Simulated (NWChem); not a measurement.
Correlation energy of imidazole (C₃H₄N₂)

```
N
H 1 1.0129
C 1 1.3670 2 126.54
N 3 1.3129 1 111.64 2 180.00
C 4 1.3731 3 105.58 1 0.00
C 5 1.3777 4 110.56 3 0.00
H 6 1.0871 5 132.56 4 180.00
H 5 1.0896 4 121.76 3 180.00
H 3 1.0906 4 126.13 5 180.00
```
Charge 0, spin multiplicity 1.

Program: NWChem. The geometry was optimised at B3LYP/def2-SVP, a minimum by its harmonic frequencies.

Basis set: STO-3G. Each correlation energy counts from its own Hartree-Fock reference.

The correlated methods keep 5 core orbitals frozen. Coupled-cluster values serve here as a point of comparison, not as the truth.

```
method        correlation energy (mHa)
------------  ------------------------
MP2                                [?]
SCS-MP2                         -294.0
CR-CCSD[T]                         [?]
CR-CCSD(T)                      -343.5
CCSD                            -337.4
CCSD+T(CCSD)                       [?]
CCSD(T)                         -345.5
CCSDT                              [?]
```

**Question.** What belongs in the gaps?

**Answer.** 
- MP2, correlation energy (mHa): -288.3
- CR-CCSD[T], correlation energy (mHa): -343.8
- CCSD+T(CCSD), correlation energy (mHa): -345.9
- CCSDT, correlation energy (mHa): -346.4
